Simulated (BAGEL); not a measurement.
# CH4ClFSi (SMILES C[SiH](F)Cl): PBE0/6-31G(d) (density fitting with qzvpp-jkfit, spherical functions)

What is the energy change on altering one bond length of CH4ClFSi at PBE0/6-31G* (density fitting with qzvpp-jkfit, spherical functions)? 

The calculation is run with BAGEL 1.2.2.

4 further runs of the same task are left out: 2 that didn't finish, 2 set aside as unsound or not needed.

## 1. The system as given

CH4ClFSi has 8 atoms, charge 0, and is taken as a singlet. As SMILES, `C[SiH](F)Cl`. Geometry: relaxed at PBE0-D4/def2-TZVP.

Bond lengths: C1–Si2 1.843 Å, Si2–F3 1.594 Å, Si2–Cl4 2.046 Å, C1–H5 1.093 Å, C1–H6 1.092 Å, C1–H7 1.092 Å, Si2–H8 1.477 Å. Some angles: C1–Si2–F3 109.4°, C1–Si2–Cl4 110.3°, F3–Si2–Cl4 107.6°, C1–Si2–H8 114.2°, F3–Si2–H8 107.4°, Cl4–Si2–H8 107.7°, Si2–C1–H5 110.3°, Si2–C1–H6 110.4°, Si2–C1–H7 110.5°, H5–C1–H6 108.5°.

## 2. A single-point energy at PBE0/6-31G(d) (density fitting with qzvpp-jkfit, spherical functions)

Contents of job.json:

```json
{ "bagel" : [

{
  "title" : "molecule",
  "basis" : "6-31gs.json",
  "df_basis" : "qzvpp-jkfit",
  "angstrom" : true,
  "geometry" : [
    { "atom" : "C", "xyz" : [   -0.276700,    0.958300,    0.083800 ] },
    { "atom" : "Si", "xyz" : [    0.364000,   -0.761800,   -0.084200 ] },
    { "atom" : "F", "xyz" : [    0.846000,   -1.290000,    1.340200 ] },
    { "atom" : "Cl", "xyz" : [   -1.120000,   -2.010100,   -0.735500 ] },
    { "atom" : "H", "xyz" : [    0.509800,    1.621300,    0.453200 ] },
    { "atom" : "H", "xyz" : [   -0.620600,    1.332800,   -0.882900 ] },
    { "atom" : "H", "xyz" : [   -1.115000,    0.988300,    0.783200 ] },
    { "atom" : "H", "xyz" : [    1.504600,   -0.895900,   -1.013600 ] }
  ]
},
{
  "title" : "ks",
  "xc_func" : "pbe0"
},
{
  "title" : "print",
  "file" : "orbitals.molden",
  "orbitals" : true
}

]}
```

The basis set 6-31G* is read from a file made from the Basis Set Exchange's data (not shown).

Run with:

```
$ BAGEL_NUM_THREADS=1 BAGEL job.json > job.out
```

The log of the run:

```text
* using 1 threads per process

  ===============================================================
  ===============================================================

  *** Geometry ***

  { "atom" : "C", "xyz" : [     -0.522887,      1.810925,      0.158359 ] },
  { "atom" : "Si", "xyz" : [      0.687860,     -1.439593,     -0.159115 ] },
  { "atom" : "F", "xyz" : [      1.598708,     -2.437747,      2.532611 ] },
  { "atom" : "Cl", "xyz" : [     -2.116493,     -3.798538,     -1.389894 ] },
  { "atom" : "H", "xyz" : [      0.963382,      3.063813,      0.856424 ] },
  { "atom" : "H", "xyz" : [     -1.172764,      2.518627,     -1.668439 ] },
  { "atom" : "H", "xyz" : [     -2.107045,      1.867616,      1.480034 ] },
  { "atom" : "H", "xyz" : [      2.843282,     -1.693006,     -1.915426 ] },

  Number of auxiliary basis functions:      480

  Since a DF basis is specified, we compute 2- and 3-index integrals:
    o Being stored without compression. Storage requirement is 0.020 GB

  Number of basis functions:       72
  Number of electrons      :       50

    * METHOD: MOLECULE                             0.32

  *** Kohn-Sham DFT ***

    * Removing 14642 points whose weight is below 1.00e-10
    * Grid points: 104606

  === Nuclear Repulsion ===
   224.3356438901

       - DIIS with orbital gradients will be used.

  === KS iteration (pbe0 / 6-31gs.json) ===
      0       -856.21456635          0.12897167           0.49
      1       -799.78730157          0.18582914           0.45
      2       -849.29472225          0.14943966           0.47
      3       -879.75110864          0.10468212           0.46
      4       -886.21639390          0.06441856           0.45
      5       -889.11965642          0.03736062           0.44
      6       -889.66009610          0.00858824           0.45
      7       -889.67862253          0.00852964           0.44
      8       -889.71031716          0.00118261           0.44
      9       -889.71096184          0.00032722           0.43
     10       -889.71102204          0.00007600           0.43
     11       -889.71102484          0.00002217           0.44
     12       -889.71102500          0.00000902           0.42
     13       -889.71102504          0.00000158           0.42
     14       -889.71102504          0.00000076           0.42
     15       -889.71102504          0.00000008           0.45
     16       -889.71102504          0.00000002           0.43
     17       -889.71102504          0.00000001           0.44
    * SCF iteration converged.

    * Permanent dipole moment:
           (   -0.174312,    -0.897689,     0.179684) a.u.

    * METHOD: KS                                   8.78

    * METHOD: PRINT                                0.02

  ===============================================================
```

Run time: 9.6 s. Hardware: 1 thread of Intel Xeon Platinum 8375C at 2.90GHz (Ice Lake), shared host; peak memory 0.39 GiB.

## 3. The distorted shape, same level

Contents of input.json:

```json
{ "bagel": [

{
  "title": "molecule",
  "basis": "6-31gs.json",
  "df_basis": "qzvpp-jkfit",
  "angstrom": true,
  "geometry": [
    { "atom": "C", "xyz": [       0.465314,       1.582462,       0.409456 ] },
    { "atom": "Si", "xyz": [       1.106014,      -0.137638,       0.241456 ] },
    { "atom": "F", "xyz": [       1.588014,      -0.665838,       1.665856 ] },
    { "atom": "Cl", "xyz": [      -1.120000,      -2.010100,      -0.735500 ] },
    { "atom": "H", "xyz": [       1.251814,       2.245462,       0.778856 ] },
    { "atom": "H", "xyz": [       0.121414,       1.956962,      -0.557244 ] },
    { "atom": "H", "xyz": [      -0.372986,       1.612462,       1.108856 ] },
    { "atom": "H", "xyz": [       2.246614,      -0.271738,      -0.687944 ] }
  ]
},

{ "title": "ks", "xc_func": "pbe0" },

{ "title": "print", "file": "orbitals.molden", "orbitals": true }

]}
```

The basis set 6-31G* is read from a file made from the Basis Set Exchange's data (not shown).

Run with:

```
$ BAGEL_NUM_THREADS=1 BAGEL input.json > input.out
```

The log of the run:

```text
* using 1 threads per process

  ===============================================================
  ===============================================================

  *** Geometry ***

  { "atom" : "C", "xyz" : [      0.879316,      2.990420,      0.773760 ] },
  { "atom" : "Si", "xyz" : [      2.090064,     -0.260098,      0.456286 ] },
  { "atom" : "F", "xyz" : [      3.000912,     -1.258251,      3.148012 ] },
  { "atom" : "Cl", "xyz" : [     -2.116493,     -3.798538,     -1.389894 ] },
  { "atom" : "H", "xyz" : [      2.365586,      4.243308,      1.471825 ] },
  { "atom" : "H", "xyz" : [      0.229439,      3.698122,     -1.053039 ] },
  { "atom" : "H", "xyz" : [     -0.704841,      3.047112,      2.095434 ] },
  { "atom" : "H", "xyz" : [      4.245485,     -0.513510,     -1.300026 ] },

  Number of auxiliary basis functions:      480

  Since a DF basis is specified, we compute 2- and 3-index integrals:
    o Being stored without compression. Storage requirement is 0.020 GB

  Number of basis functions:       72
  Number of electrons      :       50

    * METHOD: MOLECULE                             0.27

  *** Kohn-Sham DFT ***

    * Removing 13542 points whose weight is below 1.00e-10
    * Grid points: 105706

  === Nuclear Repulsion ===
   191.4467819797

       - DIIS with orbital gradients will be used.

  === KS iteration (pbe0 / 6-31gs.json) ===
      0       -861.04069120          0.12878642           0.43
      1       -803.84632251          0.17647851           0.38
      2       -845.71442417          0.13430332           0.36
      3       -873.82134664          0.13572013           0.35
      4       -888.77765114          0.03261401           0.35
      5       -889.27576519          0.02416651           0.35
      6       -889.54079025          0.00974736           0.36
      7       -889.59630630          0.00539685           0.36
      8       -889.60562450          0.00240006           0.35
      9       -889.60987161          0.00020614           0.36
     10       -889.60988877          0.00005362           0.36
     11       -889.60989003          0.00002017           0.36
     12       -889.60989020          0.00000519           0.41
     13       -889.60989022          0.00000145           0.48
     14       -889.60989022          0.00000105           0.47
     15       -889.60989022          0.00000033           0.47
     16       -889.60989022          0.00000013           0.48
     17       -889.60989022          0.00000006           0.48
     18       -889.60989022          0.00000002           0.46
     19       -889.60989022          0.00000001           0.40
    * SCF iteration converged.

    * Permanent dipole moment:
           (   -1.424347,    -2.110495,    -0.382063) a.u.

    * METHOD: KS                                   8.62

    * METHOD: PRINT                                0.01

  ===============================================================
```

It took 9.3 s on 1 thread of Intel Xeon Platinum 8375C at 2.90GHz (Ice Lake), shared host; peak memory 0.4 GiB.

## 4. Results

At PBE0/6-31G* (density fitting with qzvpp-jkfit, spherical functions):

| quantity | value |
| --- | --- |
| first shape: total energy | -889.71103 Eh |
| first shape: dipole moment | 2.37 D |
| first shape: HOMO energy | -8.89 eV |
| first shape: LUMO energy | 1.09 eV |
| first shape: HOMO–LUMO gap | 9.98 eV |
| distorted shape: total energy | -889.60989 Eh |
| distorted shape: dipole moment | 6.54 D |
| distorted shape: HOMO energy | -7.43 eV |
| distorted shape: LUMO energy | -3.41 eV |
| distorted shape: HOMO–LUMO gap | 4.02 eV |
| energy change with the Si2–Cl4 bond stretched from 2.046 to 3.069 Å | 2.752 eV |

With the Si2–Cl4 bond stretched from 2.046 to 3.069 Å the energy rises by 2.75 eV (266 kJ/mol). The first shape isn't relaxed at this level, so the change isn't measured from a minimum.
